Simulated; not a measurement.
# 10 H2O + 1 H2CO in a periodic box: molecular dynamics

Purpose: to see how the packed molecules move, order and perhaps react. The start is relaxed first. Runs: 20 steps of 0.75 fs under a Langevin thermostat at 1000 K; 40 steps of 0.5 fs under a Langevin thermostat at 1000 K. The molecules were packed at random to 1.074 g/cm³.

Program: an electronic-structure code. Level of theory: DFT r2SCAN+D3(BJ), plane waves, PAW, scalar-relativistic, no spin polarisation. These are calculated values, not measurements.

## (1) The structure to begin with

The cell holds 34 atoms (CH22O11): a = 6.875 Å, b = 6.875 Å, c = 6.875 Å, α = 90.00°, β = 90.00°, γ = 90.00°.

Its coordinates follow in the input file.

## (2) Relaxing the start

Input file input.yaml:

```yaml
crystal:
  lattice:
    - [6.874639, 0.0, 0.0]
    - [0.0, 6.874639, 0.0]
    - [0.0, 0.0, 6.874639]
  atoms:
    - { symbol: O, position: [0.334905, 0.2162698, 0.3027824] }
    - { symbol: H, position: [0.2107427, 0.1865984, 0.2431736] }
    - { symbol: H, position: [0.3382524, 0.3570762, 0.3062806] }
    - { symbol: O, position: [0.0183374, 0.4125526, 0.431319] }
    - { symbol: H, position: [0.1305038, 0.3393551, 0.4750305] }
    - { symbol: H, position: [-0.0091446, 0.499958, 0.5383465] }
    - { symbol: O, position: [0.938536, 0.7897212, 0.6746677] }
    - { symbol: H, position: [0.8266115, 0.8419668, 0.7424407] }
    - { symbol: H, position: [1.0068563, 0.7160496, 0.7734335] }
    - { symbol: O, position: [0.7759953, -0.0246993, 0.2340464] }
    - { symbol: H, position: [0.7063873, 0.0857211, 0.2870739] }
    - { symbol: H, position: [0.8172483, 0.0190114, 0.1066202] }
    - { symbol: O, position: [0.4466851, 0.6426019, 0.021843] }
    - { symbol: H, position: [0.5484736, 0.6950018, -0.060274] }
    - { symbol: H, position: [0.3743019, 0.7562177, 0.0630983] }
    - { symbol: O, position: [0.6668671, 0.4404617, 0.2709199] }
    - { symbol: H, position: [0.7717938, 0.474785, 0.1833861] }
    - { symbol: H, position: [0.5829634, 0.5536352, 0.2695813] }
    - { symbol: O, position: [0.381922, 0.8471534, 0.4971087] }
    - { symbol: H, position: [0.2613751, 0.9190317, 0.4847868] }
    - { symbol: H, position: [0.3412656, 0.7122587, 0.4976828] }
    - { symbol: O, position: [0.0382881, 0.6918193, 0.1966841] }
    - { symbol: H, position: [-0.073097, 0.7462961, 0.129785] }
    - { symbol: H, position: [0.1253453, 0.8014198, 0.2127665] }
    - { symbol: O, position: [0.8712723, 0.2719627, 0.8456225] }
    - { symbol: H, position: [0.8981362, 0.4102605, 0.8442337] }
    - { symbol: H, position: [0.7422274, 0.2628669, 0.9014305] }
    - { symbol: O, position: [0.2237503, 0.1563751, 0.8853419] }
    - { symbol: H, position: [0.2764584, 0.0328882, 0.9280353] }
    - { symbol: H, position: [0.1703606, 0.2130669, 1.0027534] }
    - { symbol: O, position: [0.4950626, 0.3436293, 1.0440215] }
    - { symbol: C, position: [0.4833721, 0.3762548, 0.8699576] }
    - { symbol: H, position: [0.5177355, 0.5201037, 0.8074679] }
    - { symbol: H, position: [0.4377496, 0.2638277, 0.7648051] }
basis:
  ecutwfc: 500.0
kpoints:
  mp_grid: { grid: [1, 1, 1] }
hamiltonian:
  xc: r2scan
  dispersion: d3bj
scf:
  occupations: { method: fermi_dirac, width: 0.02 }
  lower_state_search: "off"
relax:
  f_tol: 0.3
  max_steps: 15
  adjacent_minimum: "off"
```

On the command line:

```
$ dft run input.yaml --threads 1 --pin off --max-ram 3072MiB --backend cpu --events-out ev --progress --plain --runs-dir out
```

Log (excerpt; [...] marks lines left out):

```text
Warning: the engine holds no damping parameters fitted to this dispersion correction and functional, so the run takes those fitted to r2scan beside the three-body term, which d3bj leaves out (hamiltonian.dispersion, under Limitations)
Warning: RAYON_NUM_THREADS=1 ignored (pool sized by the plan → 1); use --threads N
[...]
Pseudopotentials: kind: paw
Pseudopotential: O, paw, valence charge 6, recommended cutoff 500 eV (meta_gga), O.paw
Pseudopotential: H, paw, valence charge 1, recommended cutoff 500 eV (meta_gga), H.paw
Pseudopotential: C, paw, valence charge 4, recommended cutoff 500 eV (meta_gga), C.paw
Functional definition: r2SCAN
[...]
Crystal: 34 atoms, lattice volume = 324.900 Å³
Basis set: ecut = 500 eV, 8289 PW (Γ), exchange–correlation on 216×216×216 points (64 copies of the dense FFT grid, shifted against one another)
[...]
Symmetry: 1 space group operations
Space group: P1 (ITA 1), of the structure as read, at distance tolerance 6.9e-5 Å
k-points: 1
[...]
SCF iter   1: F=-6850.722861 eV  HF=-6851.609090 eV  |F-HF|=8.86e-1  |Δ(HF+E_count)|=         —  Δρ=1.07e-2  dr2=4.05e-1  dr2_τ=1.97e0  ethr=1.77e-3  ⟨swp⟩=6.0  Hψ=372  notcnv=0  defer=14
[...]
relax step   1: F+E_penalty+E_count = -6850.92126820 eV  Δ(F+E_penalty+E_count) = +0.000e0 eV  max|allowed force component| = 5.215e0 eV/Å  Δτ_max = 0.0000 Å  (7 SCF iters, dr2 threshold 1.00e-4 eV, accepted)
[...]
relax step   6: F+E_penalty+E_count = -6857.63563698 eV  Δ(F+E_penalty+E_count) = -7.639e-1 eV  max|allowed force component| = 1.381e0 eV/Å  Δτ_max = 0.1963 Å  (7 SCF iters, dr2 threshold 1.00e-4 eV, accepted)
[...]
relax step   7: F+E_penalty+E_count = -6858.14352424 eV  Δ(F+E_penalty+E_count) = -5.079e-1 eV  max|allowed force component| = 1.398e0 eV/Å  Δτ_max = 0.1969 Å  (7 SCF iters, dr2 threshold 1.00e-4 eV, accepted)
```

## (3) The output, continued: start relaxed

The log, continued:

```text
automatic band count: iteration 1 solves 53 bands in place of 80: the levels show a gap, and the empty bands left out lie too high to hold charge; the band table lists the bands solved (type scf.n_extra_bands for more)
preconditioner: auto → Resta (q_TF=auto, 2.211 Å⁻¹)  ε∞=2.8  [insulator: Δε(μ)=3.783 eV  Ē_g=14.721 eV  σ=0.020 eV  W_gap=1.00  n_scr=56 (ndim 8)  ℏωp=19.8 eV  f_vac=0.219  D(μ)=0.00/eV (n_scr^D=0)  ε∞_Penn≈2.8]
relax step   8: F+E_penalty+E_count = -6858.54881885 eV  Δ(F+E_penalty+E_count) = -4.053e-1 eV  max|allowed force component| = 1.345e0 eV/Å  Δτ_max = 0.2000 Å  (7 SCF iters, dr2 threshold 1.00e-4 eV, accepted)
automatic band count: iteration 1 solves 53 bands in place of 80: the levels show a gap, and the empty bands left out lie too high to hold charge; the band table lists the bands solved (type scf.n_extra_bands for more)
preconditioner: auto → Resta (q_TF=auto, 2.211 Å⁻¹)  ε∞=2.8  [insulator: Δε(μ)=3.812 eV  Ē_g=14.827 eV  σ=0.020 eV  W_gap=1.00  n_scr=56 (ndim 8)  ℏωp=19.8 eV  f_vac=0.224  D(μ)=0.00/eV (n_scr^D=0)  ε∞_Penn≈2.8]
relax step   9: F+E_penalty+E_count = -6858.91321178 eV  Δ(F+E_penalty+E_count) = -3.644e-1 eV  max|allowed force component| = 1.245e0 eV/Å  Δτ_max = 0.1951 Å  (7 SCF iters, dr2 threshold 1.00e-4 eV, accepted)
automatic band count: iteration 1 solves 53 bands in place of 80: the levels show a gap, and the empty bands left out lie too high to hold charge; the band table lists the bands solved (type scf.n_extra_bands for more)
preconditioner: auto → Resta (q_TF=auto, 2.211 Å⁻¹)  ε∞=2.7  [insulator: Δε(μ)=3.862 eV  Ē_g=14.961 eV  σ=0.020 eV  W_gap=1.00  n_scr=56 (ndim 8)  ℏωp=19.8 eV  f_vac=0.227  D(μ)=0.00/eV (n_scr^D=0)  ε∞_Penn≈2.7]
relax step  10: F+E_penalty+E_count = -6859.14299762 eV  Δ(F+E_penalty+E_count) = -2.298e-1 eV  max|allowed force component| = 1.037e0 eV/Å  Δτ_max = 0.1951 Å  (6 SCF iters, dr2 threshold 1.00e-4 eV, accepted)
automatic band count: iteration 1 solves 53 bands in place of 80: the levels show a gap, and the empty bands left out lie too high to hold charge; the band table lists the bands solved (type scf.n_extra_bands for more)
preconditioner: auto → Resta (q_TF=auto, 2.211 Å⁻¹)  ε∞=2.7  [insulator: Δε(μ)=3.928 eV  Ē_g=15.022 eV  σ=0.020 eV  W_gap=1.00  n_scr=56 (ndim 8)  ℏωp=19.8 eV  f_vac=0.228  D(μ)=0.00/eV (n_scr^D=0)  ε∞_Penn≈2.7]
relax step  11: F+E_penalty+E_count = -6859.32372644 eV  Δ(F+E_penalty+E_count) = -1.807e-1 eV  max|allowed force component| = 9.725e-1 eV/Å  Δτ_max = 0.1951 Å  (6 SCF iters, dr2 threshold 1.00e-4 eV, accepted)
automatic band count: iteration 1 solves 53 bands in place of 80: the levels show a gap, and the empty bands left out lie too high to hold charge; the band table lists the bands solved (type scf.n_extra_bands for more)
preconditioner: auto → Resta (q_TF=auto, 2.211 Å⁻¹)  ε∞=2.7  [insulator: Δε(μ)=4.012 eV  Ē_g=15.037 eV  σ=0.020 eV  W_gap=1.00  n_scr=56 (ndim 8)  ℏωp=19.8 eV  f_vac=0.232  D(μ)=0.00/eV (n_scr^D=0)  ε∞_Penn≈2.7]
relax step  12: F+E_penalty+E_count = -6859.50693083 eV  Δ(F+E_penalty+E_count) = -1.832e-1 eV  max|allowed force component| = 7.383e-1 eV/Å  Δτ_max = 0.2000 Å  (7 SCF iters, dr2 threshold 1.00e-4 eV, accepted)
automatic band count: iteration 1 solves 53 bands in place of 80: the levels show a gap, and the empty bands left out lie too high to hold charge; the band table lists the bands solved (type scf.n_extra_bands for more)
preconditioner: auto → Resta (q_TF=auto, 2.211 Å⁻¹)  ε∞=2.7  [insulator: Δε(μ)=4.056 eV  Ē_g=15.075 eV  σ=0.020 eV  W_gap=1.00  n_scr=56 (ndim 8)  ℏωp=19.8 eV  f_vac=0.232  D(μ)=0.00/eV (n_scr^D=0)  ε∞_Penn≈2.7]
relax step  13: F+E_penalty+E_count = -6859.64901439 eV  Δ(F+E_penalty+E_count) = -1.421e-1 eV  max|allowed force component| = 7.506e-1 eV/Å  Δτ_max = 0.1950 Å  (7 SCF iters, dr2 threshold 1.00e-4 eV, accepted)
automatic band count: iteration 1 solves 53 bands in place of 80: the levels show a gap, and the empty bands left out lie too high to hold charge; the band table lists the bands solved (type scf.n_extra_bands for more)
preconditioner: auto → Resta (q_TF=auto, 2.211 Å⁻¹)  ε∞=2.7  [insulator: Δε(μ)=4.156 eV  Ē_g=15.159 eV  σ=0.020 eV  W_gap=1.00  n_scr=56 (ndim 8)  ℏωp=19.8 eV  f_vac=0.237  D(μ)=0.00/eV (n_scr^D=0)  ε∞_Penn≈2.7]
relax step  14: F+E_penalty+E_count = -6859.78755054 eV  Δ(F+E_penalty+E_count) = -1.385e-1 eV  max|allowed force component| = 5.319e-1 eV/Å  Δτ_max = 0.2000 Å  (7 SCF iters, dr2 threshold 1.00e-4 eV, accepted)
automatic band count: iteration 1 solves 53 bands in place of 80: the levels show a gap, and the empty bands left out lie too high to hold charge; the band table lists the bands solved (type scf.n_extra_bands for more)
preconditioner: auto → Resta (q_TF=auto, 2.211 Å⁻¹)  ε∞=2.7  [insulator: Δε(μ)=4.244 eV  Ē_g=15.231 eV  σ=0.020 eV  W_gap=1.00  n_scr=56 (ndim 8)  ℏωp=19.8 eV  f_vac=0.245  D(μ)=0.00/eV (n_scr^D=0)  ε∞_Penn≈2.7]
relax step  15: F+E_penalty+E_count = -6859.87567057 eV  Δ(F+E_penalty+E_count) = -8.812e-2 eV  max|allowed force component| = 2.870e-1 eV/Å  Δτ_max = 0.2000 Å  (10 SCF iters, accepted)
preconditioner: auto → Resta (q_TF=auto, 2.211 Å⁻¹)  ε∞=2.1  [insulator: Δε(μ)=4.150 eV  Ē_g=19.042 eV  σ=0.020 eV  W_gap=1.00  n_scr=56 (ndim 8)  ℏωp=19.8 eV  f_vac=0.241  D(μ)=0.00/eV (n_scr^D=0)  ε∞_Penn≈2.1]
Free energy (F): -6859.875671 eV
Harris-Foulkes:  -6859.875671 eV  (|F-HF|=9.96e-9)
Internal energy: -6859.875671 eV  (E = F + TS)
E sigma→0 (E₀):  -6859.875671 eV
Fermi energy:    0.095579 eV
--- Per-component energies (eV) ---
  E_band       = -931.442478
  E_kinetic    = 2332.126558
  E_local      = -7012.265552  (includes V_loc(G=0)·N_el)
  E_nonlocal   = 590.585543
  E_hartree    = 2499.172377
  E_xc         = -1041.781686
  E_vxc        = -1505.179636  (∫ρ·V_xc dr)
  E_paw        = -1880.050025  (= ΣΔE_a)
  E_vpaw       = -438.227122  (= ΣTr[D̂ρ^β])
  E_aug_tail   = 0.002074  (compensation charges beyond the density's cutoff)
  E_vtau       = 103.169957  (kinetic-family band-sum trace: ∫τ·v_τ [+ j·A + Jᵃ·Aᵃ] dr)
  E_ewald      = -2346.656340
  E_disp       = -0.632497  (pairwise vdW)
  E_core_change = -0.376124  (= ΣΔE_core)
  E_smearing   = -0.000000  (= −TS)
  E_closure    = -0.000000  (closes the sum)
  Σ components = -6859.875671   (vs F -6859.875671, Δ=0.00e0)
--- Forces (eV/Å), atoms counted from 1 ---
  atom   1  O     -0.10730771     0.02497556    -0.01640194
  atom   2  H      0.15960509    -0.04423369     0.03882444
  atom   3  H      0.02755822     0.03027160     0.00348928
  atom   4  O      0.01993257    -0.03794770     0.04389419
  atom   5  H     -0.00926926     0.06158163    -0.03775392
  atom   6  H      0.00749847    -0.01944038    -0.02001118
  atom   7  O      0.06232326     0.05579025     0.01602027
  atom   8  H     -0.08400861    -0.04383086    -0.06440010
  atom   9  H     -0.02466287    -0.03688627     0.02063565
  atom  10  O     -0.01096589     0.07724177    -0.02597741
  atom  11  H      0.03988718    -0.00493274    -0.01498683
  atom  12  H     -0.05306431    -0.08520930     0.02017605
  atom  13  O     -0.01047343     0.07074528     0.00689908
[...]
  atom  14  H      0.01634783    -0.03429619    -0.00529062
  atom  15  H     -0.03892916    -0.01264775     0.02086427
  atom  16  O      0.09800645     0.01324368    -0.03497199
  atom  17  H     -0.09986089    -0.02331009     0.04040727
  atom  18  H      0.01267975    -0.01546580     0.02014973
  atom  19  O     -0.03784233     0.08402975     0.05143430
  atom  20  H      0.00993390    -0.11017337    -0.08771509
  atom  21  H      0.01528829     0.02188835     0.02008861
  atom  22  O     -0.03525035     0.02291081    -0.03790855
  atom  23  H      0.05909326    -0.04185875     0.01932863
  atom  24  H     -0.04995640    -0.00445914    -0.01803367
  atom  25  O      0.08086252     0.01253381     0.01606671
  atom  26  H      0.01782640     0.00205954     0.04352526
  atom  27  H     -0.09625682    -0.02167418    -0.03585045
  atom  28  O     -0.09899684     0.09642199    -0.05444390
  atom  29  H      0.08515571    -0.08683402     0.10071581
  atom  30  H      0.00480315    -0.03158535    -0.02989682
  atom  31  O      0.01556799    -0.00897295    -0.00523736
  atom  32  C      0.10490923     0.28702858     0.05844320
  atom  33  H     -0.06642424    -0.20280418     0.00036484
  atom  34  H     -0.01400130     0.00579205    -0.05249054
  max |Σ_I F_I| component: 4.81e-5 eV/Å
--- Relaxed structure (15 steps of the walk, 15 accepted, 0 SCFs on fresh bases) ---
  F+E_penalty+E_count = -6859.87567057 eV   max|allowed force component| = 2.870e-1 eV/Å
  atoms:
    - { symbol: O, position: [0.45099577811799285, 0.1751635257390857, 0.3288184378770616] }
    - { symbol: H, position: [0.32853334712063376, 0.18834257668043936, 0.26175258873340684] }
    - { symbol: H, position: [0.5153028550289094, 0.3024886977030248, 0.31229091673781517] }
    - { symbol: O, position: [0.09690853546039946, 0.4380213037136257, 0.5543799310659355] }
    - { symbol: H, position: [0.1119550557447673, 0.3265795245493165, 0.6379342872655674] }
    - { symbol: H, position: [-0.0025878128421393987, 0.5192500051142886, 0.6177068631330851] }
    - { symbol: O, position: [0.8507220050299488, 0.7105033450931542, 0.7059950521342342] }
    - { symbol: H, position: [0.7895710016035532, 0.7679287800806824, 0.593924073223296] }
    - { symbol: H, position: [0.9505028697833731, 0.8045765781834102, 0.7458999017924787] }
    - { symbol: O, position: [0.7736231590737666, -0.008227158796961337, 0.1761731852425874] }
    - { symbol: H, position: [0.6599285428170438, 0.04861604896973151, 0.2409962517484913] }
    - { symbol: H, position: [0.8440295696968066, 0.10251620710888108, 0.12241589823196691] }
    - { symbol: O, position: [0.42866959574685437, 0.8003726803294531, 0.045949734760169524] }
    - { symbol: H, position: [0.5477031615445844, 0.8766625006554452, 0.04125113457623512] }
    - { symbol: H, position: [0.38201347585448714, 0.8163707484797893, 0.17893047223470177] }
    - { symbol: O, position: [0.6330178660344691, 0.5192097329626143, 0.30958489585351917] }
    - { symbol: H, position: [0.7708406978608533, 0.5316409011413835, 0.27639929076538083] }
    - { symbol: H, position: [0.5681413886985553, 0.5833817137314029, 0.20162937829336916] }
    - { symbol: O, position: [0.26610162596441517, 0.7731850188794572, 0.4226656387521383] }
    - { symbol: H, position: [0.24352615877890552, 0.871549075416057, 0.5215892898932152] }
    - { symbol: H, position: [0.24389982302285734, 0.6480941635586434, 0.48645396550521436] }
    - { symbol: O, position: [-0.014943767643940079, 0.6475103872307001, 0.15460471662321246] }
    - { symbol: H, position: [-0.09495509039299371, 0.7630160000791931, 0.13391411052410834] }
    - { symbol: H, position: [0.08137359316562481, 0.6908677391314387, 0.24925537150904759] }
    - { symbol: O, position: [0.9554277266412511, 0.2919128867221651, 0.9636642570289522] }
    - { symbol: H, position: [0.9864134960868274, 0.41819038395039143, 1.0221186872086379] }
    - { symbol: H, position: [0.8247621163482987, 0.31022745450663053, 0.914991937841243] }
    - { symbol: O, position: [0.15247448676595407, -0.03229131121634999, 0.7939280867903988] }
    - { symbol: H, position: [0.24946274962314882, -0.08720184657090722, 0.8824110525207719] }
    - { symbol: H, position: [0.09992816085206119, 0.08119585797875582, 0.8603152581671211] }
    - { symbol: O, position: [0.5452731043334638, 0.34019675906385555, 0.8987097081248532] }
    - { symbol: C, position: [0.49461311072479497, 0.42370244110870586, 0.7520334766030679] }
    - { symbol: H, position: [0.4648719428318516, 0.5822489601063484, 0.7540198626720591] }
    - { symbol: H, position: [0.4794400705226196, 0.3456973186161477, 0.6135451865666577] }
```

Wall time 6.3 min (1 thread of AMD EPYC 7R13 (Zen 3), shared host); peak memory 1.1 GiB.

Relaxation path:

```
step  energy from step 1 (eV/cell)  largest force component (eV/Å)
   1                        0.0000                          5.2147
   2                       -3.0339                          2.1232
   3                       -4.1895                          3.3623
   4                       -5.0546                          2.9210
   5                       -5.9505                          2.5605
   6                       -6.7144                          1.3814
   7                       -7.2223                          1.3979
   8                       -7.6276                          1.3453
   9                       -7.9919                          1.2447
  10                       -8.2217                          1.0368
  11                       -8.4025                          0.9725
  12                       -8.5857                          0.7383
  13                       -8.7277                          0.7506
  14                       -8.8663                          0.5319
  15                       -8.9544                          0.2870
```

Step 1 is the start.

The atom that moved most is O28, by 1.52 Å.

## (4) Run 1

20 steps of 0.75 fs under a Langevin thermostat at 1000 K, from the relaxed start.

Input file input.yaml:

```yaml
crystal:
  lattice:
    - [6.874639, 0.0, 0.0]
    - [0.0, 6.874639, 0.0]
    - [0.0, 0.0, 6.874639]
  atoms:
    - { symbol: O, position: [0.45099578, 0.17516353, 0.32881844] }
    - { symbol: H, position: [0.32853335, 0.18834258, 0.26175259] }
    - { symbol: H, position: [0.51530286, 0.3024887, 0.31229092] }
    - { symbol: O, position: [0.09690854, 0.4380213, 0.55437993] }
    - { symbol: H, position: [0.11195506, 0.32657952, 0.63793429] }
    - { symbol: H, position: [-0.00258781, 0.51925001, 0.61770686] }
    - { symbol: O, position: [0.85072201, 0.71050335, 0.70599505] }
    - { symbol: H, position: [0.789571, 0.76792878, 0.59392407] }
    - { symbol: H, position: [0.95050287, 0.80457658, 0.7458999] }
    - { symbol: O, position: [0.77362316, -0.00822716, 0.17617319] }
    - { symbol: H, position: [0.65992854, 0.04861605, 0.24099625] }
    - { symbol: H, position: [0.84402957, 0.10251621, 0.1224159] }
    - { symbol: O, position: [0.4286696, 0.80037268, 0.04594973] }
    - { symbol: H, position: [0.54770316, 0.8766625, 0.04125113] }
    - { symbol: H, position: [0.38201348, 0.81637075, 0.17893047] }
    - { symbol: O, position: [0.63301787, 0.51920973, 0.3095849] }
    - { symbol: H, position: [0.7708407, 0.5316409, 0.27639929] }
    - { symbol: H, position: [0.56814139, 0.58338171, 0.20162938] }
    - { symbol: O, position: [0.26610163, 0.77318502, 0.42266564] }
    - { symbol: H, position: [0.24352616, 0.87154908, 0.52158929] }
    - { symbol: H, position: [0.24389982, 0.64809416, 0.48645397] }
    - { symbol: O, position: [-0.01494377, 0.64751039, 0.15460472] }
    - { symbol: H, position: [-0.09495509, 0.763016, 0.13391411] }
    - { symbol: H, position: [0.08137359, 0.69086774, 0.24925537] }
    - { symbol: O, position: [0.95542773, 0.29191289, 0.96366426] }
    - { symbol: H, position: [0.9864135, 0.41819038, 1.02211869] }
    - { symbol: H, position: [0.82476212, 0.31022745, 0.91499194] }
    - { symbol: O, position: [0.15247449, -0.03229131, 0.79392809] }
    - { symbol: H, position: [0.24946275, -0.08720185, 0.88241105] }
    - { symbol: H, position: [0.09992816, 0.08119586, 0.86031526] }
    - { symbol: O, position: [0.5452731, 0.34019676, 0.89870971] }
    - { symbol: C, position: [0.49461311, 0.42370244, 0.75203348] }
    - { symbol: H, position: [0.46487194, 0.58224896, 0.75401986] }
    - { symbol: H, position: [0.47944007, 0.34569732, 0.61354519] }
basis:
  ecutwfc: 500.0
kpoints:
  mp_grid: { grid: [1, 1, 1] }
hamiltonian:
  xc: r2scan
  dispersion: d3bj
scf:
  occupations: { method: fermi_dirac, width: 0.02 }
  lower_state_search: "off"
md:
  timestep: 0.75
  n_steps: 20
  ensemble: nvt_langevin
  temperature: 1000.0
  initial_velocities: maxwell_boltzmann
  seed: 475300
  friction: 0.02
```

On the command line:

```
$ dft run input.yaml --threads 1 --pin off --max-ram 3072MiB --backend cpu --events-out ev --progress --plain --runs-dir out
```

Log (excerpt; [...] marks lines left out):

```text
Warning: md: disabling space-group detection — thermal motion breaks the input geometry's symmetry, so no spatial operation reduces the k-mesh or symmetrises the density; time reversal is kept, so that k and −k are solved as one point where they differ and the mesh holds both, and exact [...]
Warning: the engine holds no damping parameters fitted to this dispersion correction and functional, so the run takes those fitted to r2scan beside the three-body term, which d3bj leaves out (hamiltonian.dispersion, under Limitations)
Warning: RAYON_NUM_THREADS=1 ignored (pool sized by the plan → 1); use --threads N
[...]
[... 1 set-up line as earlier in the session ...]
[...]
Bands: 80, of which v1, the nominal top of the filled ones, is band 46 counted from 1 (45 counted from 0)
[... 1 set-up line as earlier in the session ...]
k-points: 1
[...]
SCF iter   1: F=-6859.807506 eV  HF=-6860.498547 eV  |F-HF|=6.91e-1  |Δ(HF+E_count)|=         —  Δρ=6.89e-3  dr2=1.45e-1  dr2_τ=1.81e0  ethr=1.77e-3  ⟨swp⟩=6.0  Hψ=375  notcnv=0  defer=14
[...]
md step     0: t =     0.00 fs  T =   970.6 K  F+E_penalty+E_count = -6859.87567056 eV  E_kin = 4.265580 eV  (9 SCF iters)
[...]
md step     1: t =     0.75 fs  T =   944.8 K  F+E_penalty+E_count = -6859.63020747 eV  E_kin = 4.152317 eV  (9 SCF iters, 3 dispersion substeps)
[...]
md step     2: t =     1.50 fs  T =   848.6 K  F+E_penalty+E_count = -6859.07837027 eV  E_kin = 3.729513 eV  (9 SCF iters, 3 dispersion substeps)
[...]
```

(Continued in part 2 of 3.)
